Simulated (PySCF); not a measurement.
# C3H6AlBrO: core binding energies at several levels of theory, part 4 of 4

PySCF 2.14.0. Atoms count from 0.

**8. X-ray photoelectron lines: SCAN, X2C**

What the job is given:

```
{"job": {"kind": "xps", "basis": "def2-TZVP"}, "charge": 0, "multiplicity": 1}
C     -2.366474     0.332642     0.097915
O     -1.321698    -0.421089     0.663674
C     -0.074228    -0.092153     0.320683
C      1.007411    -0.789116     0.726816
Al     2.791299    -0.290728     0.273185
Br     3.080361     1.580755    -0.982020
H     -3.300554    -0.021569     0.551709
H     -2.424737     0.185846    -0.994176
H     -2.253875     1.409441     0.311271
H      0.011428     0.799524    -0.320893
H      0.792856    -1.665380     1.353148
H      4.100503    -1.057983     0.709922
```

Level: delta-SCF UKS SCAN, def2-TZVP on the ionised atom, pcseg-1 elsewhere, spin-free X2C.

Output:

```text
ground state, core basis on atom 0 (C), 148 functions
  cycle   1  E = -3034.52478048  |g| = 6.11e-01
  cycle   2  E = -3034.38562761  |g| = 9.48e-01
  cycle   3  E = -3034.61150122  |g| = 1.66e-01
  cycle   4  E = -3034.61604586  |g| = 8.45e-02
  cycle   5  E = -3034.61763027  |g| = 2.88e-02
  cycle   6  E = -3034.61786126  |g| = 8.68e-03
  cycle   7  E = -3034.61788831  |g| = 1.79e-03
  cycle   8  E = -3034.61788875  |g| = 8.82e-04
  cycle   9  E = -3034.61788706  |g| = 2.21e-04
  E(ground) = -3034.80630937 Eh
hole in C 1s of atom 0
  cycle   1  E = -3023.30760300  |g| = 1.46e+00
  cycle   2  E = -3016.75783054  |g| = 2.92e+00
  cycle   3  E = -3022.73332993  |g| = 1.32e+00
  cycle   4  E = -3023.66218394  |g| = 6.50e-01
  cycle   5  E = -3023.82311513  |g| = 2.19e-01
  cycle   6  E = -3023.84008402  |g| = 9.18e-02
  cycle   7  E = -3023.84451020  |g| = 4.30e-02
  cycle   8  E = -3023.84552903  |g| = 9.99e-03
  cycle   9  E = -3023.84559800  |g| = 4.50e-03
  cycle  10  E = -3023.84561562  |g| = 1.99e-03
  cycle  11  E = -3023.84561957  |g| = 1.01e-03
  cycle  12  E = -3023.84561993  |g| = 5.29e-04
  cycle  13  E = -3023.84562084  |g| = 1.28e-04
  E(ion) = -3024.03287248 Eh   <S^2> = 0.7719   hole on atom = 1.000   binding energy = 293.160 eV
ground state, core basis on atom 1 (O), 148 functions
  cycle   1  E = -3034.64247227  |g| = 4.50e-02
  cycle   2  E = -3034.64092912  |g| = 9.41e-02
  cycle   3  E = -3034.64281069  |g| = 1.26e-02
  cycle   4  E = -3034.64284901  |g| = 4.48e-03
  cycle   5  E = -3034.64285495  |g| = 1.40e-03
  cycle   6  E = -3034.64285312  |g| = 3.30e-04
  E(ground) = -3034.83009969 Eh
hole in O 1s of atom 1
  cycle   1  E = -3013.98997138  |g| = 2.14e+00
  cycle   2  E = -3010.30366917  |g| = 2.86e+00
  cycle   3  E = -3013.74635747  |g| = 1.24e+00
  cycle   4  E = -3014.69896543  |g| = 4.34e-01
  cycle   5  E = -3014.69429918  |g| = 4.34e-01
  cycle   6  E = -3014.80156833  |g| = 7.31e-02
  cycle   7  E = -3014.80384015  |g| = 1.39e-02
  cycle   8  E = -3014.80393239  |g| = 3.50e-03
  cycle   9  E = -3014.80394313  |g| = 1.73e-03
  cycle  10  E = -3014.80394382  |g| = 9.60e-04
  cycle  11  E = -3014.80394843  |g| = 7.65e-04
  cycle  12  E = -3014.80395177  |g| = 5.15e-04
  cycle  13  E = -3014.80395455  |g| = 3.09e-04
  E(ion) = -3014.99127393 Eh   <S^2> = 0.7628   hole on atom = 1.000   binding energy = 539.842 eV
ground state, core basis on atom 2 (C), 148 functions
  cycle   1  E = -3034.61913963  |g| = 6.76e-02
  cycle   2  E = -3034.61597631  |g| = 1.41e-01
  cycle   3  E = -3034.61990252  |g| = 1.38e-02
  cycle   4  E = -3034.61995364  |g| = 4.92e-03
  cycle   5  E = -3034.61995889  |g| = 5.69e-04
  cycle   6  E = -3034.61996114  |g| = 2.20e-04
  E(ground) = -3034.80904689 Eh
hole in C 1s of atom 2
  cycle   1  E = -3023.30039387  |g| = 1.47e+00
  cycle   2  E = -3018.70215047  |g| = 2.84e+00
  cycle   3  E = -3023.26481552  |g| = 9.70e-01
  cycle   4  E = -3023.70753555  |g| = 6.26e-01
  cycle   5  E = -3023.75405152  |g| = 4.45e-01
  cycle   6  E = -3023.84072056  |g| = 2.04e-01
  cycle   7  E = -3023.86485515  |g| = 5.19e-02
  cycle   8  E = -3023.86650458  |g| = 1.53e-02
  cycle   9  E = -3023.86678678  |g| = 8.66e-03
  cycle  10  E = -3023.86703267  |g| = 6.15e-03
  cycle  11  E = -3023.86720779  |g| = 4.36e-03
  cycle  12  E = -3023.86726001  |g| = 2.29e-03
  cycle  13  E = -3023.86726863  |g| = 8.40e-04
  cycle  14  E = -3023.86726806  |g| = 4.68e-04
  E(ion) = -3024.05416513 Eh   <S^2> = 0.8657   hole on atom = 1.000   binding energy = 292.655 eV
ground state, core basis on atom 3 (C), 148 functions
  cycle   1  E = -3034.61843013  |g| = 2.89e-02
  cycle   2  E = -3034.61778067  |g| = 5.61e-02
  cycle   3  E = -3034.61862894  |g| = 9.07e-03
  cycle   4  E = -3034.61864653  |g| = 4.60e-03
  cycle   5  E = -3034.61865243  |g| = 7.71e-04
  cycle   6  E = -3034.61865111  |g| = 2.81e-04
  E(ground) = -3034.80791543 Eh
hole in C 1s of atom 3
  cycle   1  E = -3023.39606786  |g| = 1.48e+00
  cycle   2  E = -3022.38949735  |g| = 1.85e+00
  cycle   3  E = -3023.75152862  |g| = 6.92e-01
  cycle   4  E = -3023.90575060  |g| = 4.09e-01
  cycle   5  E = -3023.96823293  |g| = 1.05e-01
  cycle   6  E = -3023.97245076  |g| = 3.46e-02
  cycle   7  E = -3023.97319078  |g| = 7.53e-03
  cycle   8  E = -3023.97322861  |g| = 4.67e-03
  cycle   9  E = -3023.97324561  |g| = 1.64e-03
  cycle  10  E = -3023.97325195  |g| = 9.41e-04
  cycle  11  E = -3023.97325184  |g| = 4.06e-04
  E(ion) = -3024.16104755 Eh   <S^2> = 0.7783   hole on atom = 1.000   binding energy = 289.716 eV
ground state, core basis on atom 4 (Al), 150 functions
  cycle   1  E = -3034.64240731  |g| = 4.07e-02
  cycle   2  E = -3034.64164875  |g| = 6.20e-02
  cycle   3  E = -3034.64262234  |g| = 2.26e-02
  cycle   4  E = -3034.64274577  |g| = 3.29e-03
  cycle   5  E = -3034.64274917  |g| = 1.25e-03
  cycle   6  E = -3034.64274647  |g| = 5.24e-04
  cycle   7  E = -3034.64274485  |g| = 6.62e-05
  E(ground) = -3034.79430530 Eh
hole in Al 1s of atom 4
  cycle   1  E = -2976.02764745  |g| = 2.90e+00
  cycle   2  E = -2975.27899150  |g| = 2.05e+00
  cycle   3  E = -2975.86778603  |g| = 1.32e+00
  cycle   4  E = -2976.87798972  |g| = 3.56e-01
  cycle   5  E = -2976.89104698  |g| = 3.04e-01
  cycle   6  E = -2976.94949351  |g| = 8.12e-02
  cycle   7  E = -2976.95307841  |g| = 2.87e-02
  cycle   8  E = -2976.95356472  |g| = 9.97e-03
  cycle   9  E = -2976.95364679  |g| = 2.68e-03
  cycle  10  E = -2976.95365228  |g| = 1.44e-03
  cycle  11  E = -2976.95365399  |g| = 4.95e-04
  E(ion) = -2977.10709617 Eh   <S^2> = 0.7527   hole on atom = 1.000   binding energy = 1569.749 eV
hole in Al 2p of atom 4
  cycle   1  E = -3031.37511569  |g| = 1.05e+00
  cycle   2  E = -3030.57397149  |g| = 1.34e+00
  cycle   3  E = -3031.33005846  |g| = 7.50e-01
  cycle   4  E = -3031.64085867  |g| = 1.66e-01
  cycle   5  E = -3031.64408492  |g| = 1.52e-01
  cycle   6  E = -3031.65760713  |g| = 4.54e-02
  cycle   7  E = -3031.65878371  |g| = 1.63e-02
  cycle   8  E = -3031.65898127  |g| = 4.12e-03
  cycle   9  E = -3031.65899744  |g| = 1.62e-03
  cycle  10  E = -3031.65899890  |g| = 7.28e-04
  cycle  11  E = -3031.65899871  |g| = 3.88e-04
  E(ion) = -3031.81548435 Eh   <S^2> = 0.7612   hole on atom = 1.004   binding energy = 81.058 eV
  2p3/2 = 80.633 eV   2p1/2 = 81.174 eV
```

Wall time 45 s (1 thread of Arm Neoverse V1, shared host); peak memory 0.51 GiB.

The holes in one table. −ε is the ground-state orbital energy:

| hole | stands for | environment | ΔSCF (eV; 2p as the shell's mean) | −ε (eV) | ⟨S²⟩ |
| --- | --- | --- | --- | --- | --- |
| C1s on C0 | C0 | methyl carbon bonded to O | 293.16 | 275.4 | 0.772 |
| O1s on O1 | O1 | ether oxygen | 539.84 | 518.0 | 0.763 |
| C1s on C2 | C2 | alkene carbon bearing oxygen | 292.66 (doubtful) | 275.6 | 0.866 |
| C1s on C3 | C3 | β carbon of an enol-ether or enamine type C=C | 289.72 | 273.0 | 0.778 |
| Al1s on Al4 | Al4 | aluminium bonded to C, Br, H | 1569.75 | 1519.2 | 0.753 |
| Al2p on Al4 | Al4 | aluminium bonded to C, Br, H | 80.81 | 71.1 | 0.761 |

Doubtful: the ion did not converge, its hole moved, or its ⟨S²⟩ is well above 0.75.

With the spin-orbit splitting: Al4 2p3/2 80.63, 2p1/2 81.17 eV. The table gives each 2p level as the mean over the whole 2p shell (two parts 2p3/2, one part 2p1/2), which differs a little from the single hole in the log.

**9. X-ray photoelectron lines: SCAN, non-relativistic**

The job, as its differences from that of step 8:

```diff
@@ -1,2 +1,2 @@
-{"job": {"kind": "xps", "basis": "def2-TZVP"}, "charge": 0, "multiplicity": 1}
+{"job": {"kind": "xps", "x2c": false}, "charge": 0, "multiplicity": 1}
 C     -2.366474     0.332642     0.097915
```

With the program's defaults for keys left out, this is: delta-SCF UKS SCAN, pcX-2 on the ionised atom, pcseg-1 elsewhere, non-relativistic.

Output:

```text
ground state, core basis on atom 0 (C), 162 functions
  cycle   1  E = -3009.23641154  |g| = 6.00e-01
  cycle   2  E = -3009.09577718  |g| = 9.36e-01
  cycle   3  E = -3009.31847306  |g| = 1.54e-01
  cycle   4  E = -3009.32180000  |g| = 9.22e-02
  cycle   5  E = -3009.32370666  |g| = 2.81e-02
  cycle   6  E = -3009.32393108  |g| = 8.34e-03
  cycle   7  E = -3009.32395420  |g| = 1.80e-03
  cycle   8  E = -3009.32395080  |g| = 8.68e-04
  cycle   9  E = -3009.32395410  |g| = 2.12e-04
  E(ground) = -3009.50984171 Eh
hole in C 1s of atom 0
  cycle   1  E = -2998.01509784  |g| = 1.49e+00
  cycle   2  E = -2992.95985067  |g| = 2.91e+00
  cycle   3  E = -2997.74498857  |g| = 1.18e+00
  cycle   4  E = -2998.40194415  |g| = 6.35e-01
  cycle   5  E = -2998.54863416  |g| = 2.06e-01
  cycle   6  E = -2998.56096127  |g| = 1.12e-01
  cycle   7  E = -2998.56802063  |g| = 3.94e-02
  cycle   8  E = -2998.56884505  |g| = 9.95e-03
  cycle   9  E = -2998.56891019  |g| = 4.50e-03
  cycle  10  E = -2998.56892427  |g| = 2.16e-03
  cycle  11  E = -2998.56892984  |g| = 1.07e-03
  cycle  12  E = -2998.56893181  |g| = 5.61e-04
  cycle  13  E = -2998.56893011  |g| = 1.51e-04
  E(ion) = -2998.75397068 Eh   <S^2> = 0.7736   hole on atom = 1.000   binding energy = 292.682 eV
ground state, core basis on atom 1 (O), 162 functions
  cycle   1  E = -3009.35040393  |g| = 6.02e-02
  cycle   2  E = -3009.34938190  |g| = 7.62e-02
  cycle   3  E = -3009.35037125  |g| = 3.63e-02
  cycle   4  E = -3009.35064644  |g| = 9.46e-03
  cycle   5  E = -3009.35066984  |g| = 1.70e-03
  cycle   6  E = -3009.35067065  |g| = 5.01e-04
  cycle   7  E = -3009.35066779  |g| = 5.59e-05
  E(ground) = -3009.53541167 Eh
hole in O 1s of atom 1
  cycle   1  E = -2988.71177332  |g| = 2.23e+00
  cycle   2  E = -2984.98452613  |g| = 3.09e+00
  cycle   3  E = -2988.76679566  |g| = 1.08e+00
  cycle   4  E = -2989.39377593  |g| = 5.34e-01
  cycle   5  E = -2989.47519929  |g| = 3.62e-01
  cycle   6  E = -2989.54629754  |g| = 7.89e-02
  cycle   7  E = -2989.54915409  |g| = 1.61e-02
  cycle   8  E = -2989.54927479  |g| = 5.40e-03
  cycle   9  E = -2989.54929223  |g| = 2.42e-03
  cycle  10  E = -2989.54929986  |g| = 1.07e-03
  cycle  11  E = -2989.54930345  |g| = 8.46e-04
  cycle  12  E = -2989.54930596  |g| = 6.26e-04
  cycle  13  E = -2989.54931202  |g| = 3.83e-04
  E(ion) = -2989.73389386 Eh   <S^2> = 0.7637   hole on atom = 1.000   binding energy = 538.827 eV
ground state, core basis on atom 2 (C), 162 functions
  cycle   1  E = -3009.32523167  |g| = 7.68e-02
  cycle   2  E = -3009.32195936  |g| = 1.43e-01
  cycle   3  E = -3009.32594733  |g| = 2.04e-02
  cycle   4  E = -3009.32598525  |g| = 1.69e-02
  cycle   5  E = -3009.32606068  |g| = 1.08e-03
  cycle   6  E = -3009.32606409  |g| = 2.41e-04
  E(ground) = -3009.51257381 Eh
hole in C 1s of atom 2
  cycle   1  E = -2998.00758489  |g| = 1.51e+00
  cycle   2  E = -2993.35521419  |g| = 3.01e+00
  cycle   3  E = -2998.08745545  |g| = 8.98e-01
  cycle   4  E = -2998.43753380  |g| = 6.23e-01
  cycle   5  E = -2998.49315905  |g| = 4.13e-01
  cycle   6  E = -2998.56789578  |g| = 1.91e-01
  cycle   7  E = -2998.58892459  |g| = 5.36e-02
  cycle   8  E = -2998.59060956  |g| = 1.44e-02
  cycle   9  E = -2998.59085023  |g| = 8.70e-03
  cycle  10  E = -2998.59106669  |g| = 5.83e-03
  cycle  11  E = -2998.59121671  |g| = 3.84e-03
  cycle  12  E = -2998.59125658  |g| = 2.09e-03
  cycle  13  E = -2998.59126418  |g| = 7.65e-04
  cycle  14  E = -2998.59126205  |g| = 4.32e-04
  E(ion) = -2998.77604696 Eh   <S^2> = 0.8693   hole on atom = 1.000   binding energy = 292.156 eV
ground state, core basis on atom 3 (C), 162 functions
  cycle   1  E = -3009.32466034  |g| = 4.60e-02
  cycle   2  E = -3009.32407723  |g| = 5.32e-02
  cycle   3  E = -3009.32463795  |g| = 2.75e-02
  cycle   4  E = -3009.32482842  |g| = 1.08e-02
  cycle   5  E = -3009.32485119  |g| = 1.13e-03
  cycle   6  E = -3009.32485219  |g| = 2.92e-04
  E(ground) = -3009.51156141 Eh
hole in C 1s of atom 3
  cycle   1  E = -2998.10550652  |g| = 1.51e+00
  cycle   2  E = -2997.04851422  |g| = 2.02e+00
  cycle   3  E = -2998.52671308  |g| = 6.26e-01
  cycle   4  E = -2998.60782639  |g| = 4.79e-01
  cycle   5  E = -2998.69618428  |g| = 9.88e-02
  cycle   6  E = -2998.69961965  |g| = 3.52e-02
  cycle   7  E = -2998.70038403  |g| = 8.95e-03
  cycle   8  E = -2998.70043306  |g| = 4.62e-03
  cycle   9  E = -2998.70044636  |g| = 1.74e-03
  cycle  10  E = -2998.70045134  |g| = 8.11e-04
  cycle  11  E = -2998.70045227  |g| = 3.87e-04
  E(ion) = -2998.88600318 Eh   <S^2> = 0.7802   hole on atom = 1.000   binding energy = 289.136 eV
ground state, core basis on atom 4 (Al), 173 functions
  cycle   1  E = -3009.35625971  |g| = 3.33e-02
  cycle   2  E = -3009.35588734  |g| = 4.27e-02
  cycle   3  E = -3009.35630681  |g| = 2.03e-02
  cycle   4  E = -3009.35640917  |g| = 6.02e-03
  cycle   5  E = -3009.35641432  |g| = 1.78e-03
  cycle   6  E = -3009.35641387  |g| = 3.25e-04
  E(ground) = -3009.50623923 Eh
hole in Al 1s of atom 4
  cycle   1  E = -2950.87700999  |g| = 3.95e+00
  cycle   2  E = -2950.09056009  |g| = 2.34e+00
  cycle   3  E = -2950.47380069  |g| = 1.52e+00
  cycle   4  E = -2951.75932469  |g| = 5.04e-01
  cycle   5  E = -2951.78995222  |g| = 3.80e-01
  cycle   6  E = -2951.87871272  |g| = 1.11e-01
  cycle   7  E = -2951.88532914  |g| = 4.64e-02
  cycle   8  E = -2951.88661933  |g| = 9.44e-03
  cycle   9  E = -2951.88667619  |g| = 4.33e-03
  cycle  10  E = -2951.88668734  |g| = 2.45e-03
  cycle  11  E = -2951.88669379  |g| = 5.82e-04
  cycle  12  E = -2951.88669308  |g| = 1.98e-04
  E(ion) = -2952.03720970 Eh   <S^2> = 0.7529   hole on atom = 1.000   binding energy = 1563.812 eV
hole in Al 2p of atom 4
  cycle   1  E = -3006.08994679  |g| = 1.07e+00
  cycle   2  E = -3005.26488984  |g| = 1.40e+00
  cycle   3  E = -3006.07038105  |g| = 7.34e-01
  cycle   4  E = -3006.36438061  |g| = 1.69e-01
  cycle   5  E = -3006.36344579  |g| = 1.63e-01
  cycle   6  E = -3006.37917987  |g| = 4.89e-02
  cycle   7  E = -3006.38049493  |g| = 1.83e-02
  cycle   8  E = -3006.38069929  |g| = 6.87e-03
  cycle   9  E = -3006.38074276  |g| = 1.60e-03
  cycle  10  E = -3006.38074408  |g| = 7.74e-04
  cycle  11  E = -3006.38074404  |g| = 3.43e-04
  E(ion) = -3006.53527225 Eh   <S^2> = 0.7614   hole on atom = 1.003   binding energy = 80.844 eV
  2p3/2 = 80.428 eV   2p1/2 = 80.964 eV
```

Run time: 47 s. Hardware: 1 thread of Arm Neoverse V1, shared host; peak memory 0.57 GiB.

The holes in one table. −ε is the ground-state orbital energy:

```csv
hole,stands for,environment,ΔSCF (eV; 2p as the shell's mean),−ε (eV),⟨S²⟩
C1s on C0,C0,methyl carbon bonded to O,292.68,275.4,0.774
O1s on O1,O1,ether oxygen,538.83,517.7,0.764
C1s on C2,C2,alkene carbon bearing oxygen,292.16 (doubtful),275.7,0.869
C1s on C3,C3,β carbon of an enol-ether or enamine type C=C,289.14,273.0,0.780
Al1s on Al4,Al4,"aluminium bonded to C, Br, H",1563.81,1515.5,0.753
Al2p on Al4,Al4,"aluminium bonded to C, Br, H",80.61,71.1,0.761
```

Doubtful: the ion did not converge, its hole moved, or its ⟨S²⟩ is well above 0.75.

With the spin-orbit splitting: Al4 2p3/2 80.43, 2p1/2 80.96 eV. The table gives each 2p level as the mean over the whole 2p shell (two parts 2p3/2, one part 2p1/2), which differs a little from the single hole in the log.

**10. Results**

This closing draws on all 4 parts.

| quantity | value |
| --- | --- |
| C1s binding energies, SCAN/pcX-2 (standing for 2 of 3 atoms) | C0 292.78, C3 289.24 eV |
| O1s binding energies, SCAN/pcX-2 | O1 539.21 eV |
| Al1s binding energies, SCAN/pcX-2 | Al4 1566.97 eV |
| Al2p binding energies, SCAN/pcX-2 | Al4 80.56 eV |
| C1s binding energies, B3LYP/pcX-2 | C0 292.84, C2 292.33, C3 289.32 eV |
| O1s binding energies, B3LYP/pcX-2 | O1 538.95 eV |
| Al1s binding energies, B3LYP/pcX-2 | Al4 1565.89 eV |
| Al2p binding energies, B3LYP/pcX-2 | Al4 80.69 eV |
| C1s binding energies, PBE0/pcX-2 | C0 292.26, C2 291.81, C3 288.83 eV |
| O1s binding energies, PBE0/pcX-2 | O1 538.53 eV |
| Al1s binding energies, PBE0/pcX-2 | Al4 1565.11 eV |
| Al2p binding energies, PBE0/pcX-2 | Al4 80.43 eV |
| C1s binding energies, PBE/pcX-2 | C0 291.83, C2 291.29, C3 288.46 eV |
| O1s binding energies, PBE/pcX-2 | O1 538.29 eV |
| Al1s binding energies, PBE/pcX-2 | Al4 1563.96 eV |
| Al2p binding energies, PBE/pcX-2 | Al4 80.01 eV |
| C1s binding energies, SCAN/pcX-1 (standing for 2 of 3 atoms) | C0 292.80, C3 289.27 eV |
| O1s binding energies, SCAN/pcX-1 | O1 539.26 eV |
| Al1s binding energies, SCAN/pcX-1 | Al4 1567.03 eV |
| Al2p binding energies, SCAN/pcX-1 | Al4 80.68 eV |
| C1s binding energies, SCAN/def2-TZVP (standing for 2 of 3 atoms) | C0 293.16, C3 289.72 eV |
| O1s binding energies, SCAN/def2-TZVP | O1 539.84 eV |
| Al1s binding energies, SCAN/def2-TZVP | Al4 1569.75 eV |
| Al2p binding energies, SCAN/def2-TZVP | Al4 80.81 eV |
| C1s binding energies, SCAN/pcX-2, non-relativistic (standing for 2 of 3 atoms) | C0 292.68, C3 289.14 eV |
| O1s binding energies, SCAN/pcX-2, non-relativistic | O1 538.83 eV |
| Al1s binding energies, SCAN/pcX-2, non-relativistic | Al4 1563.81 eV |
| Al2p binding energies, SCAN/pcX-2, non-relativistic | Al4 80.61 eV |
| property runs in this session | 8, of which 1 failed and 0 gave unsound results |

Single values in the summary come from the first sound run of each kind (SCAN/pcX-2), which need not be the best level. At SCAN/pcX-2: C0 (methyl carbon bonded to O) binds its C1s electron 3.54 eV more tightly than C3 (β carbon of an enol-ether or enamine type C=C). Only 2 of the 3 C atoms are covered by sound results. At B3LYP/pcX-2: The C1s levels kept as sound span 3.52 eV, from C3 (β carbon of an enol-ether or enamine type C=C) up to C0 (methyl carbon bonded to O). At PBE0/pcX-2: The C1s levels kept as sound span 3.43 eV, from C3 (β carbon of an enol-ether or enamine type C=C) up to C0 (methyl carbon bonded to O). At PBE/pcX-2: The C1s levels kept as sound span 3.37 eV, from C3 (β carbon of an enol-ether or enamine type C=C) up to C0 (methyl carbon bonded to O). At SCAN/pcX-1: C0 (methyl carbon bonded to O) binds its C1s electron 3.53 eV more tightly than C3 (β carbon of an enol-ether or enamine type C=C). At SCAN/def2-TZVP: C0 (methyl carbon bonded to O) binds its C1s electron 3.44 eV more tightly than C3 (β carbon of an enol-ether or enamine type C=C). At SCAN/pcX-2, non-relativistic: The C1s levels kept as sound span 3.55 eV, from C3 (β carbon of an enol-ether or enamine type C=C) up to C0 (methyl carbon bonded to O).
